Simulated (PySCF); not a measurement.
# C3H9GeP: core binding energies at several levels of theory

Aim: compute the core binding energies of C3H9GeP (`[PH2][GeH]1[CH2]C[CH2]1`) at several levels, and see how far they spread and what each costs.

Computed with PySCF 2.14.0, with density-fitted response routines of our own, on a single molecule in the gas phase. Atoms count from 0, in the outputs and in this text.

## 1. The starting structure

14 atoms, charge 0, multiplicity 1; geometry from: GFN2-xTB. The atoms were then displaced at random by about 0.01 Å, so the start is not that level's minimum.

Bonds of the start (Å): P0–Ge1 2.36, Ge1–C2 2.03, C2–C3 1.50, C3–C4 1.53, C4–Ge1 2.01, P0–H5 1.40, P0–H6 1.38, Ge1–H7 1.54, C2–H8 1.08, C2–H9 1.08, C3–H10 1.12, C3–H11 1.08, C4–H12 1.07, C4–H13 1.11.

## 2. Optimising the geometry at PBE0-D3(BJ)/def2-SVP

Job settings and geometry (Å):

```
{"job": {"xc": "PBE0", "basis": "def2-SVP", "d3": "d3bj", "grid": 1, "shake": 0.01, "kind": "geom"}, "charge": 0, "multiplicity": 1}
P      2.568020    -0.690220     1.086660
Ge     0.506590     0.441940     0.903680
C     -0.274160     0.948600    -0.899560
C     -1.117740    -0.293270    -0.843850
C     -1.152290    -0.657030     0.645620
H      3.217630     0.341440     0.391890
H      2.308200    -1.374260    -0.085610
H      0.437130     1.540130     1.983720
H      0.376810     1.014320    -1.755030
H     -0.838660     1.865240    -0.820230
H     -2.158840    -0.127310    -1.235500
H     -0.687990    -1.103450    -1.405160
H     -1.172170    -1.709260     0.847000
H     -2.019690    -0.211950     1.178620
```

Run with:

```sh
$ OMP_NUM_THREADS=1 python probes_run.py task.json out
```

One launch serves the whole session: the jobs run in the order shown.

Log:

```text
step   0  E = -2537.08774659  max force = 0.039119
step   1  E = -2537.09435358  max force = 0.005618
step   2  E = -2537.09462066  max force = 0.001328
step   3  E = -2537.09466679  max force = 0.000662
step   4  E = -2537.09468950  max force = 0.000520
step   5  E = -2537.09469558  max force = 0.000305
optimisation converged
```

It took 54 s on 1 thread of Arm Neoverse V1, shared host; peak memory 0.53 GiB.

The steps of the relaxation:

| step | energy from step 0 (eV) | largest force component (eV/Å) |
| --- | --- | --- |
| 0 | 0.0000 | 2.0116 |
| 1 | -0.1798 | 0.2889 |
| 2 | -0.1871 | 0.0683 |
| 3 | -0.1883 | 0.0340 |
| 4 | -0.1889 | 0.0267 |
| 5 | -0.1891 | 0.0157 |

Distances of close pairs at the start and the end, largest changes first:

| bond | before (Å) | after (Å) | change (Å) |
| --- | --- | --- | --- |
| P0–H6 | 1.382 | 1.430 | +0.048 |
| Ge1–C2 | 2.029 | 1.982 | -0.047 |
| C2–C3 | 1.502 | 1.548 | +0.045 |
| P0–Ge1 | 2.359 | 2.326 | -0.032 |
| C4–H12 | 1.072 | 1.099 | +0.027 |
| C3–H11 | 1.075 | 1.102 | +0.027 |
| P0–H5 | 1.403 | 1.430 | +0.027 |
| Ge1–C4 | 2.007 | 1.981 | -0.026 |

The next job starts from the end point, and lists it.

| at the end point | value |
| --- | --- |
| point group (found at 0.08 Å tolerance) | C1 |
| rotational constants (GHz, main isotopes) | 4.585, 1.681, 1.629 |
| dipole moment (D) | 1.24 |

## 3. X-ray photoelectron lines: SCAN, X2C

Job settings and geometry (Å):

```
{"job": {"kind": "xps"}, "charge": 0, "multiplicity": 1}
P      2.398706    -0.866243     0.979832
Ge     0.483548     0.453179     0.918310
C     -0.196684     1.011471    -0.857999
C     -1.108318    -0.239037    -0.842384
C     -1.182965    -0.586685     0.664508
H      3.224211     0.124071     0.361262
H      2.086637    -1.499982    -0.263292
H      0.562427     1.490256     2.060905
H      0.489396     1.104661    -1.711049
H     -0.769597     1.947548    -0.762722
H     -2.091065    -0.090541    -1.321960
H     -0.615290    -1.061485    -1.385654
H     -1.218317    -1.654847     0.919107
H     -2.020694    -0.079509     1.168636
```

Level: delta-SCF UKS SCAN, pcX-2 on the ionised atom, pcseg-1 elsewhere, spin-free X2C.

Log:

```text
ground state, core basis on atom 0 (P), 174 functions
  cycle   1  E = -2555.77636366  |g| = 5.10e-01
  cycle   2  E = -2555.64222960  |g| = 8.24e-01
  cycle   3  E = -2555.84676560  |g| = 8.85e-02
  cycle   4  E = -2555.84923874  |g| = 4.14e-02
  cycle   5  E = -2555.84970702  |g| = 8.62e-03
  cycle   6  E = -2555.84972178  |g| = 3.85e-03
  cycle   7  E = -2555.84972965  |g| = 7.45e-04
  cycle   8  E = -2555.84972807  |g| = 3.23e-04
  E(ground) = -2555.97980724 Eh
hole in P 1s of atom 0
  cycle   1  E = -2475.69294980  |g| = 4.72e+00
  cycle   2  E = -2473.76871656  |g| = 2.66e+00
  cycle   3  E = -2467.57796216  |g| = 2.66e+00
  cycle   4  E = -2476.79534178  |g| = 3.26e-01
  cycle   5  E = -2476.80112541  |g| = 3.02e-01
  cycle   6  E = -2476.85158807  |g| = 3.25e-02
  cycle   7  E = -2476.85209142  |g| = 1.90e-02
  cycle   8  E = -2476.85230302  |g| = 5.38e-03
  cycle   9  E = -2476.85231163  |g| = 2.29e-03
  cycle  10  E = -2476.85231827  |g| = 6.09e-04
  cycle  11  E = -2476.85231900  |g| = 2.90e-04
  E(ion) = -2476.98314091 Eh   <S^2> = 0.7520   hole on atom = 1.000   binding energy = 2149.609 eV
hole in P 2p of atom 0
  cycle   1  E = -2550.43077483  |g| = 1.39e+00
  cycle   2  E = -2548.97157282  |g| = 1.78e+00
  cycle   3  E = -2550.46831375  |g| = 7.02e-01
  cycle   4  E = -2550.80679518  |g| = 2.11e-01
  cycle   5  E = -2550.82308147  |g| = 1.04e-01
  cycle   6  E = -2550.82988720  |g| = 2.48e-02
  cycle   7  E = -2550.83022895  |g| = 1.13e-02
  cycle   8  E = -2550.83030443  |g| = 3.52e-03
  cycle   9  E = -2550.83031222  |g| = 1.15e-03
  cycle  10  E = -2550.83031317  |g| = 6.09e-04
  cycle  11  E = -2550.83031387  |g| = 3.30e-04
  E(ion) = -2550.97083415 Eh   <S^2> = 0.7536   hole on atom = 1.002   binding energy = 136.301 eV
  2p3/2 = 136.066 eV   2p1/2 = 136.957 eV
ground state, core basis on atom 2 (C), 163 functions
  cycle   1  E = -2555.73789649  |g| = 6.96e-02
  cycle   2  E = -2555.73727719  |g| = 5.74e-02
  cycle   3  E = -2555.73827386  |g| = 2.66e-02
  cycle   4  E = -2555.73849381  |g| = 9.86e-03
  cycle   5  E = -2555.73851994  |g| = 9.71e-04
  cycle   6  E = -2555.73852165  |g| = 2.73e-04
  E(ground) = -2555.89855857 Eh
hole in C 1s of atom 2
  cycle   1  E = -2544.49606300  |g| = 1.52e+00
  cycle   2  E = -2543.43375465  |g| = 2.02e+00
  cycle   3  E = -2545.00071285  |g| = 3.98e-01
  cycle   4  E = -2545.04413558  |g| = 2.41e-01
  cycle   5  E = -2545.08667989  |g| = 6.26e-02
  cycle   6  E = -2545.08895094  |g| = 1.16e-02
  cycle   7  E = -2545.08902660  |g| = 7.21e-03
  cycle   8  E = -2545.08906173  |g| = 2.06e-03
  cycle   9  E = -2545.08906390  |g| = 1.28e-03
  cycle  10  E = -2545.08906591  |g| = 4.98e-04
  E(ion) = -2545.24831996 Eh   <S^2> = 0.7714   hole on atom = 1.000   binding energy = 289.808 eV
ground state, core basis on atom 3 (C), 163 functions
  cycle   1  E = -2555.73765511  |g| = 5.77e-02
  cycle   2  E = -2555.73758630  |g| = 2.24e-02
  cycle   3  E = -2555.73754803  |g| = 2.49e-02
  cycle   4  E = -2555.73772193  |g| = 3.05e-03
  cycle   5  E = -2555.73772210  |g| = 4.60e-04
  E(ground) = -2555.89771750 Eh
hole in C 1s of atom 3
  cycle   1  E = -2544.48471478  |g| = 1.51e+00
  cycle   2  E = -2543.51665706  |g| = 2.00e+00
  cycle   3  E = -2544.99678287  |g| = 3.64e-01
  cycle   4  E = -2545.04562241  |g| = 1.48e-01
  cycle   5  E = -2545.05706372  |g| = 7.06e-02
  cycle   6  E = -2545.05993370  |g| = 1.10e-02
  cycle   7  E = -2545.06000548  |g| = 6.10e-03
  cycle   8  E = -2545.06003498  |g| = 2.11e-03
  cycle   9  E = -2545.06004044  |g| = 1.34e-03
  cycle  10  E = -2545.06004184  |g| = 7.06e-04
  cycle  11  E = -2545.06004165  |g| = 1.31e-04
  E(ion) = -2545.21937720 Eh   <S^2> = 0.7722   hole on atom = 1.000   binding energy = 290.572 eV
```

It took 35 s on 1 thread of Arm Neoverse V1, shared host; peak memory 0.53 GiB.

The holes in one table. −ε is the ground-state orbital energy:

| hole | stands for | environment | ΔSCF (eV; 2p as the shell's mean) | −ε (eV) | ⟨S²⟩ |
| --- | --- | --- | --- | --- | --- |
| P1s on P0 | P0 | phosphorus bonded to Ge, 2 H | 2149.61 | 2092.7 | 0.752 |
| P2p on P0 | P0 | phosphorus bonded to Ge, 2 H | 136.36 | 125.6 | 0.754 |
| C1s on C2 | C2, C4 | sp3 CH2 bonded to Ge | 289.81 | 273.6 | 0.771 |
| C1s on C3 | C3 | sp3 CH2 in a ring | 290.57 | 273.9 | 0.772 |

Each hole run stands for the others of its class of like atoms.

With the spin-orbit splitting: P0 2p3/2 136.07, 2p1/2 136.96 eV. The table gives each 2p level as the mean over the whole 2p shell (two parts 2p3/2, one part 2p1/2), which differs a little from the single hole in the log.

## 4. X-ray photoelectron lines: B3LYP, X2C

Settings changed since step 3:

```diff
@@ -1,2 +1,2 @@
-{"job": {"kind": "xps"}, "charge": 0, "multiplicity": 1}
+{"job": {"kind": "xps", "xc": "B3LYP"}, "charge": 0, "multiplicity": 1}
 P      2.398706    -0.866243     0.979832
```

With the program's defaults for keys left out, this is: delta-SCF UKS B3LYP, pcX-2 on the ionised atom, pcseg-1 elsewhere, spin-free X2C.

Log:

```text
ground state, core basis on atom 0 (P), 174 functions
  cycle   1  E = -2555.94256078  |g| = 4.09e-01
  cycle   2  E = -2555.88875554  |g| = 5.95e-01
  cycle   3  E = -2555.98955980  |g| = 5.36e-02
  cycle   4  E = -2555.99035570  |g| = 2.49e-02
  cycle   5  E = -2555.99052257  |g| = 3.91e-03
  cycle   6  E = -2555.99052548  |g| = 1.53e-03
  cycle   7  E = -2555.99052656  |g| = 2.08e-04
  E(ground) = -2555.99468914 Eh
hole in P 1s of atom 0
  cycle   1  E = -2475.90473547  |g| = 4.76e+00
  cycle   2  E = -2475.83225299  |g| = 2.25e+00
  cycle   3  E = -2476.34920890  |g| = 1.03e+00
  cycle   4  E = -2476.96462661  |g| = 3.90e-01
  cycle   5  E = -2477.04347964  |g| = 1.62e-01
  cycle   6  E = -2477.05720522  |g| = 2.91e-02
  cycle   7  E = -2477.05765702  |g| = 1.14e-02
  cycle   8  E = -2477.05773361  |g| = 1.46e-03
  cycle   9  E = -2477.05773458  |g| = 6.57e-04
  cycle  10  E = -2477.05773589  |g| = 2.12e-04
  E(ion) = -2477.06194453 Eh   <S^2> = 0.7518   hole on atom = 1.000   binding energy = 2147.869 eV
hole in P 2p of atom 0
  cycle   1  E = -2550.59701536  |g| = 1.37e+00
  cycle   2  E = -2550.42167502  |g| = 1.21e+00
  cycle   3  E = -2550.92533264  |g| = 3.04e-01
  cycle   4  E = -2550.97597088  |g| = 1.44e-01
  cycle   5  E = -2550.98656169  |g| = 4.47e-02
  cycle   6  E = -2550.98774801  |g| = 4.59e-03
  cycle   7  E = -2550.98776026  |g| = 1.35e-03
  cycle   8  E = -2550.98776192  |g| = 4.31e-04
  E(ion) = -2550.99198771 Eh   <S^2> = 0.7525   hole on atom = 1.002   binding energy = 136.130 eV
  2p3/2 = 135.894 eV   2p1/2 = 136.779 eV
ground state, core basis on atom 2 (C), 163 functions
  cycle   1  E = -2555.89773854  |g| = 4.40e-02
  cycle   2  E = -2555.89770884  |g| = 2.22e-02
  cycle   3  E = -2555.89778149  |g| = 1.61e-02
  cycle   4  E = -2555.89784327  |g| = 2.93e-03
  cycle   5  E = -2555.89784740  |g| = 2.90e-04
  E(ground) = -2555.90163468 Eh
hole in C 1s of atom 2
  cycle   1  E = -2544.66086119  |g| = 1.52e+00
  cycle   2  E = -2543.84862125  |g| = 1.92e+00
  cycle   3  E = -2545.19950305  |g| = 3.02e-01
  cycle   4  E = -2545.23437525  |g| = 1.28e-01
  cycle   5  E = -2545.24536344  |g| = 3.19e-02
  cycle   6  E = -2545.24599419  |g| = 4.17e-03
  cycle   7  E = -2545.24600761  |g| = 1.97e-03
  cycle   8  E = -2545.24601084  |g| = 7.39e-04
  cycle   9  E = -2545.24601024  |g| = 3.32e-04
  E(ion) = -2545.24985911 Eh   <S^2> = 0.7618   hole on atom = 1.000   binding energy = 289.850 eV
ground state, core basis on atom 3 (C), 163 functions
  cycle   1  E = -2555.89692106  |g| = 4.35e-02
  cycle   2  E = -2555.89688422  |g| = 2.08e-02
  cycle   3  E = -2555.89692997  |g| = 1.54e-02
  cycle   4  E = -2555.89698275  |g| = 1.25e-03
  cycle   5  E = -2555.89698429  |g| = 2.75e-04
  E(ground) = -2555.90082453 Eh
hole in C 1s of atom 3
  cycle   1  E = -2544.64874299  |g| = 1.52e+00
  cycle   2  E = -2543.96909107  |g| = 1.85e+00
  cycle   3  E = -2545.18161725  |g| = 2.81e-01
  cycle   4  E = -2545.21397410  |g| = 5.92e-02
  cycle   5  E = -2545.21552355  |g| = 2.60e-02
  cycle   6  E = -2545.21592940  |g| = 4.86e-03
  cycle   7  E = -2545.21594514  |g| = 1.76e-03
  cycle   8  E = -2545.21594747  |g| = 7.85e-04
  cycle   9  E = -2545.21594768  |g| = 2.88e-04
  E(ion) = -2545.21975714 Eh   <S^2> = 0.7609   hole on atom = 1.000   binding energy = 290.647 eV
```

Wall time 46 s (1 thread of Arm Neoverse V1, shared host); peak memory 0.74 GiB.

Binding energies by hole, beside the orbital energy of the ground state; the difference holds orbital relaxation and, for a density functional, its self-interaction error:

| hole | stands for | environment | ΔSCF (eV; 2p as the shell's mean) | −ε (eV) | ⟨S²⟩ |
| --- | --- | --- | --- | --- | --- |
| P1s on P0 | P0 | phosphorus bonded to Ge, 2 H | 2147.87 | 2102.1 | 0.752 |
| P2p on P0 | P0 | phosphorus bonded to Ge, 2 H | 136.19 | 127.9 | 0.753 |
| C1s on C2 | C2, C4 | sp3 CH2 bonded to Ge | 289.85 | 276.9 | 0.762 |
| C1s on C3 | C3 | sp3 CH2 in a ring | 290.65 | 277.2 | 0.761 |

Each hole run stands for the others of its class of like atoms.

With the spin-orbit splitting: P0 2p3/2 135.89, 2p1/2 136.78 eV. The table gives each 2p level as the mean over the whole 2p shell (two parts 2p3/2, one part 2p1/2), which differs a little from the single hole in the log.

## 5. Core holes by ΔSCF: PBE0, X2C

Settings changed since step 4:

```diff
@@ -1,2 +1,2 @@
-{"job": {"kind": "xps", "xc": "B3LYP"}, "charge": 0, "multiplicity": 1}
+{"job": {"kind": "xps", "xc": "PBE0"}, "charge": 0, "multiplicity": 1}
 P      2.398706    -0.866243     0.979832
```

Level: delta-SCF UKS PBE0, pcX-2 on the ionised atom, pcseg-1 elsewhere, spin-free X2C.

Log:

```text
ground state, core basis on atom 0 (P), 174 functions
  cycle   1  E = -2555.34025253  |g| = 3.52e-01
  cycle   2  E = -2555.31547001  |g| = 4.60e-01
  cycle   3  E = -2555.37514147  |g| = 4.30e-02
  cycle   4  E = -2555.37562379  |g| = 2.03e-02
  cycle   5  E = -2555.37573993  |g| = 3.04e-03
  cycle   6  E = -2555.37574072  |g| = 1.07e-03
  cycle   7  E = -2555.37573923  |g| = 1.58e-04
  E(ground) = -2555.37910706 Eh
hole in P 1s of atom 0
  cycle   1  E = -2475.31615260  |g| = 4.76e+00
  cycle   2  E = -2475.62089195  |g| = 2.02e+00
  cycle   3  E = -2476.12431298  |g| = 7.53e-01
  cycle   4  E = -2476.41327529  |g| = 3.00e-01
  cycle   5  E = -2476.46306915  |g| = 1.03e-01
  cycle   6  E = -2476.46867958  |g| = 1.48e-02
  cycle   7  E = -2476.46880239  |g| = 5.35e-03
  cycle   8  E = -2476.46881997  |g| = 6.97e-04
  cycle   9  E = -2476.46882017  |g| = 3.38e-04
  E(ion) = -2476.47222653 Eh   <S^2> = 0.7519   hole on atom = 1.000   binding energy = 2147.166 eV
hole in P 2p of atom 0
  cycle   1  E = -2549.99133399  |g| = 1.36e+00
  cycle   2  E = -2549.94918903  |g| = 1.08e+00
  cycle   3  E = -2550.34167944  |g| = 2.44e-01
  cycle   4  E = -2550.37383229  |g| = 1.14e-01
  cycle   5  E = -2550.38073004  |g| = 3.21e-02
  cycle   6  E = -2550.38134014  |g| = 3.19e-03
  cycle   7  E = -2550.38134326  |g| = 9.63e-04
  cycle   8  E = -2550.38134422  |g| = 3.45e-04
  E(ion) = -2550.38476574 Eh   <S^2> = 0.7529   hole on atom = 1.002   binding energy = 135.903 eV
  2p3/2 = 135.665 eV   2p1/2 = 136.547 eV
ground state, core basis on atom 2 (C), 163 functions
  cycle   1  E = -2555.28373786  |g| = 5.89e-02
  cycle   2  E = -2555.28372073  |g| = 1.97e-02
  cycle   3  E = -2555.28371321  |g| = 2.01e-02
  cycle   4  E = -2555.28381885  |g| = 1.72e-03
  cycle   5  E = -2555.28382089  |g| = 2.16e-04
  E(ground) = -2555.28688196 Eh
hole in C 1s of atom 2
  cycle   1  E = -2544.06547160  |g| = 1.52e+00
  cycle   2  E = -2543.43351422  |g| = 1.79e+00
  cycle   3  E = -2544.60839687  |g| = 2.88e-01
  cycle   4  E = -2544.64253789  |g| = 1.03e-01
  cycle   5  E = -2544.64933569  |g| = 2.69e-02
  cycle   6  E = -2544.64978407  |g| = 3.85e-03
  cycle   7  E = -2544.64979725  |g| = 1.96e-03
  cycle   8  E = -2544.64980179  |g| = 8.55e-04
  cycle   9  E = -2544.64980106  |g| = 3.96e-04
  E(ion) = -2544.65290536 Eh   <S^2> = 0.7657   hole on atom = 1.000   binding energy = 289.365 eV
ground state, core basis on atom 3 (C), 163 functions
  cycle   1  E = -2555.28301117  |g| = 5.97e-02
  cycle   2  E = -2555.28298257  |g| = 2.12e-02
  cycle   3  E = -2555.28300147  |g| = 1.89e-02
  cycle   4  E = -2555.28309166  |g| = 1.33e-03
  cycle   5  E = -2555.28309011  |g| = 2.19e-04
  E(ground) = -2555.28616854 Eh
hole in C 1s of atom 3
  cycle   1  E = -2544.05484333  |g| = 1.52e+00
  cycle   2  E = -2543.54073305  |g| = 1.72e+00
  cycle   3  E = -2544.58907929  |g| = 2.70e-01
  cycle   4  E = -2544.61940598  |g| = 4.79e-02
  cycle   5  E = -2544.62045466  |g| = 1.77e-02
  cycle   6  E = -2544.62063981  |g| = 4.64e-03
  cycle   7  E = -2544.62065415  |g| = 1.75e-03
  cycle   8  E = -2544.62065906  |g| = 7.67e-04
  cycle   9  E = -2544.62066111  |g| = 2.46e-04
  E(ion) = -2544.62371322 Eh   <S^2> = 0.7645   hole on atom = 1.000   binding energy = 290.140 eV
```

Run time: 46 s. Hardware: 1 thread of Arm Neoverse V1, shared host; peak memory 0.74 GiB.

Binding energies by hole, beside the orbital energy of the ground state; the difference holds orbital relaxation and, for a density functional, its self-interaction error:

| hole | stands for | environment | ΔSCF (eV; 2p as the shell's mean) | −ε (eV) | ⟨S²⟩ |
| --- | --- | --- | --- | --- | --- |
| P1s on P0 | P0 | phosphorus bonded to Ge, 2 H | 2147.17 | 2106.4 | 0.752 |
| P2p on P0 | P0 | phosphorus bonded to Ge, 2 H | 135.96 | 128.9 | 0.753 |
| C1s on C2 | C2, C4 | sp3 CH2 bonded to Ge | 289.37 | 278.3 | 0.766 |
| C1s on C3 | C3 | sp3 CH2 in a ring | 290.14 | 278.6 | 0.765 |

Each hole run stands for the others of its class of like atoms.

With the spin-orbit splitting: P0 2p3/2 135.67, 2p1/2 136.55 eV. The table gives each 2p level as the mean over the whole 2p shell (two parts 2p3/2, one part 2p1/2), which differs a little from the single hole in the log.

## 6. Core-electron binding energies: PBE, X2C

Settings changed since step 5:

```diff
@@ -1,2 +1,2 @@
-{"job": {"kind": "xps", "xc": "PBE0"}, "charge": 0, "multiplicity": 1}
+{"job": {"kind": "xps", "xc": "PBE"}, "charge": 0, "multiplicity": 1}
 P      2.398706    -0.866243     0.979832
```

Method: delta-SCF UKS PBE, pcX-2 on the ionised atom, pcseg-1 elsewhere, spin-free X2C.

Log:

```text
ground state, core basis on atom 0 (P), 174 functions
  cycle   1  E = -2555.20171922  |g| = 5.30e-01
  cycle   2  E = -2554.98436381  |g| = 9.97e-01
  cycle   3  E = -2555.27826412  |g| = 1.07e-01
  cycle   4  E = -2555.28189556  |g| = 4.61e-02
  cycle   5  E = -2555.28247712  |g| = 8.73e-03
  cycle   6  E = -2555.28250020  |g| = 4.64e-03
  cycle   7  E = -2555.28250549  |g| = 7.56e-04
  cycle   8  E = -2555.28250561  |g| = 3.16e-04
  E(ground) = -2555.28715685 Eh
hole in P 1s of atom 0
  cycle   1  E = -2475.26116057  |g| = 4.79e+00
  cycle   2  E = -2472.32312493  |g| = 3.06e+00
  cycle   3  E = -2460.99676703  |g| = 3.41e+00
  cycle   4  E = -2476.33611389  |g| = 3.82e-01
  cycle   5  E = -2476.29945785  |g| = 4.71e-01
  cycle   6  E = -2476.42132942  |g| = 3.95e-02
  cycle   7  E = -2476.42212298  |g| = 1.77e-02
  cycle   8  E = -2476.42229475  |g| = 5.66e-03
  cycle   9  E = -2476.42231243  |g| = 1.53e-03
  cycle  10  E = -2476.42231373  |g| = 6.77e-04
  cycle  11  E = -2476.42231409  |g| = 1.49e-04
  E(ion) = -2476.42701016 Eh   <S^2> = 0.7514   hole on atom = 1.000   binding energy = 2145.894 eV
hole in P 2p of atom 0
  cycle   1  E = -2549.90969165  |g| = 1.38e+00
  cycle   2  E = -2547.47071443  |g| = 2.09e+00
  cycle   3  E = -2549.73866496  |g| = 8.83e-01
  cycle   4  E = -2550.27863312  |g| = 2.13e-01
  cycle   5  E = -2550.28905300  |g| = 1.39e-01
  cycle   6  E = -2550.30180259  |g| = 2.59e-02
  cycle   7  E = -2550.30225309  |g| = 1.06e-02
  cycle   8  E = -2550.30230687  |g| = 4.48e-03
  cycle   9  E = -2550.30232029  |g| = 1.46e-03
  cycle  10  E = -2550.30232146  |g| = 3.57e-04
  E(ion) = -2550.30703414 Eh   <S^2> = 0.7518   hole on atom = 1.002   binding energy = 135.516 eV
  2p3/2 = 135.286 eV   2p1/2 = 136.177 eV
ground state, core basis on atom 2 (C), 163 functions
  cycle   1  E = -2555.18917319  |g| = 7.37e-02
  cycle   2  E = -2555.18898388  |g| = 3.43e-02
  cycle   3  E = -2555.18889048  |g| = 3.95e-02
  cycle   4  E = -2555.18929699  |g| = 6.31e-03
  cycle   5  E = -2555.18930930  |g| = 8.10e-04
  cycle   6  E = -2555.18931130  |g| = 2.05e-04
  E(ground) = -2555.19353677 Eh
hole in C 1s of atom 2
  cycle   1  E = -2543.98308043  |g| = 1.53e+00
  cycle   2  E = -2542.47768387  |g| = 2.28e+00
  cycle   3  E = -2544.46289290  |g| = 4.18e-01
  cycle   4  E = -2544.49457366  |g| = 3.06e-01
  cycle   5  E = -2544.56511972  |g| = 6.98e-02
  cycle   6  E = -2544.56811594  |g| = 1.42e-02
  cycle   7  E = -2544.56823138  |g| = 7.08e-03
  cycle   8  E = -2544.56826284  |g| = 1.79e-03
  cycle   9  E = -2544.56826324  |g| = 4.97e-04
  E(ion) = -2544.57255178 Eh   <S^2> = 0.7626   hole on atom = 1.000   binding energy = 289.012 eV
ground state, core basis on atom 3 (C), 163 functions
  cycle   1  E = -2555.18858094  |g| = 7.38e-02
  cycle   2  E = -2555.18842749  |g| = 3.21e-02
  cycle   3  E = -2555.18833585  |g| = 3.69e-02
  cycle   4  E = -2555.18867469  |g| = 3.22e-03
  cycle   5  E = -2555.18867691  |g| = 6.67e-04
  cycle   6  E = -2555.18867751  |g| = 7.58e-05
  E(ground) = -2555.19293786 Eh
hole in C 1s of atom 3
  cycle   1  E = -2543.97252712  |g| = 1.53e+00
  cycle   2  E = -2541.96947696  |g| = 2.46e+00
  cycle   3  E = -2544.42059932  |g| = 4.23e-01
  cycle   4  E = -2544.46447980  |g| = 3.21e-01
  cycle   5  E = -2544.53336640  |g| = 1.04e-01
  cycle   6  E = -2544.53885917  |g| = 2.30e-02
  cycle   7  E = -2544.53916918  |g| = 6.44e-03
  cycle   8  E = -2544.53919803  |g| = 1.82e-03
  cycle   9  E = -2544.53919756  |g| = 9.74e-04
  cycle  10  E = -2544.53919960  |g| = 2.77e-04
  E(ion) = -2544.54343227 Eh   <S^2> = 0.7616   hole on atom = 1.000   binding energy = 289.788 eV
```

Wall time 21 s (1 thread of Arm Neoverse V1, shared host); peak memory 0.57 GiB.

The holes in one table. −ε is the ground-state orbital energy:

| hole | stands for | environment | ΔSCF (eV; 2p as the shell's mean) | −ε (eV) | ⟨S²⟩ |
| --- | --- | --- | --- | --- | --- |
| P1s on P0 | P0 | phosphorus bonded to Ge, 2 H | 2145.89 | 2081.3 | 0.751 |
| P2p on P0 | P0 | phosphorus bonded to Ge, 2 H | 135.58 | 122.7 | 0.752 |
| C1s on C2 | C2, C4 | sp3 CH2 bonded to Ge | 289.01 | 269.1 | 0.763 |
| C1s on C3 | C3 | sp3 CH2 in a ring | 289.79 | 269.3 | 0.762 |

Each hole run stands for the others of its class of like atoms.

With the spin-orbit splitting: P0 2p3/2 135.29, 2p1/2 136.18 eV. The table gives each 2p level as the mean over the whole 2p shell (two parts 2p3/2, one part 2p1/2), which differs a little from the single hole in the log.

(Part 1 of 2 ends here.)
